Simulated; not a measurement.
# VSe2: the cost of one run

Method: DFT PBE+U, scalar-relativistic, plane waves, PAW.

5 further runs of the same task are left out: 1 that didn't finish, 4 set aside as unsound or not needed.

**1. The structure to begin with**

Symmetry: P4_2/mnm, No. 136, tetragonal system. The conventional cell has a = 4.482 Å, b = 4.482 Å, c = 3.026 Å, α = 90.00°, β = 90.00°, γ = 90.00°. Around V (site symmetry mmm) lie 6 O at 1.89 to 1.98 Å. O (site symmetry m2m) has 3 V at 1.89 to 1.98 Å as nearest neighbours.

Structure file:

```cif
data_structure
_symmetry_space_group_name_H-M 'P 1'
_symmetry_Int_Tables_number 1
_cell_length_a 4.4817
_cell_length_b 4.4821
_cell_length_c 3.0258
_cell_angle_alpha 90.000
_cell_angle_beta 90.000
_cell_angle_gamma 90.000
_cell_volume 60.78
loop_
_atom_site_label
_atom_site_type_symbol
_atom_site_fract_x
_atom_site_fract_y
_atom_site_fract_z
_atom_site_occupancy
V1 V 0.00000 0.00000 0.50000 1
V2 V 0.50000 0.50000 0.00000 1
O1 O 0.29893 0.29897 0.50000 1
O2 O 0.70107 0.70103 0.50000 1
O3 O 0.20107 0.79897 0.00000 1
O4 O 0.79893 0.20103 0.00000 1
```

It goes back to an entry of the Materials Project, which need not be the stable form.

It is the result of an earlier relaxation at this level (volume 10.13 Å³/atom; gap on the mesh: 0.88 eV, site moments up to 0.9 μB).

**2. O → Se: the starting cell**

The start of VSe2: fractional positions of relaxed VO2, cell scaled by 1.234, a guess from tabulated radii. Atoms that may carry a moment start with parallel spins.

**3. Probe: one point at the start (VSe2)**

File input.yaml:

```yaml
crystal:
  lattice:
    - [5.5283601715, 0.0, 0.0]
    - [0.0, 5.5289007025, 0.0]
    - [0.0, 0.0, 3.7324857168]
  atoms:
    - { symbol: V, position: [0.0, 0.0, 0.5], spin: 2.0 }
    - { symbol: V, position: [0.5, 0.5, 0.0], spin: 2.0 }
    - { symbol: Se, position: [0.2989318646, 0.298972928, 0.5] }
    - { symbol: Se, position: [0.7010681354, 0.701027072, 0.5] }
    - { symbol: Se, position: [0.2010681354, 0.798972928, 0.0] }
    - { symbol: Se, position: [0.7989318646, 0.201027072, 0.0] }
basis:
  ecutwfc: 420
kpoints:
  mp_grid: { grid: [4, 4, 6] }
hamiltonian:
  xc: pbe
  hubbard: { sites: [{ species: V, l: d, u_eff: 3.25 }] }
scf:
  occupations: { method: gaussian, width: 0.1 }
  lower_state_search: "off"
output:
  forces: true
  stress: true
  eigenvalues: true
  populations: true
magnetization:
  spin_polarized: true
```

Command:

```console
> dft run input.yaml --threads 1 --pin off --max-ram 2560MiB --backend cpu --events-out ev --progress --plain --runs-dir out
```

**Question.** How long does this run take on 1 thread of Arm Neoverse V1, shared host, and how much memory does it need?

About 72 s, with a peak of 0.7 GiB.
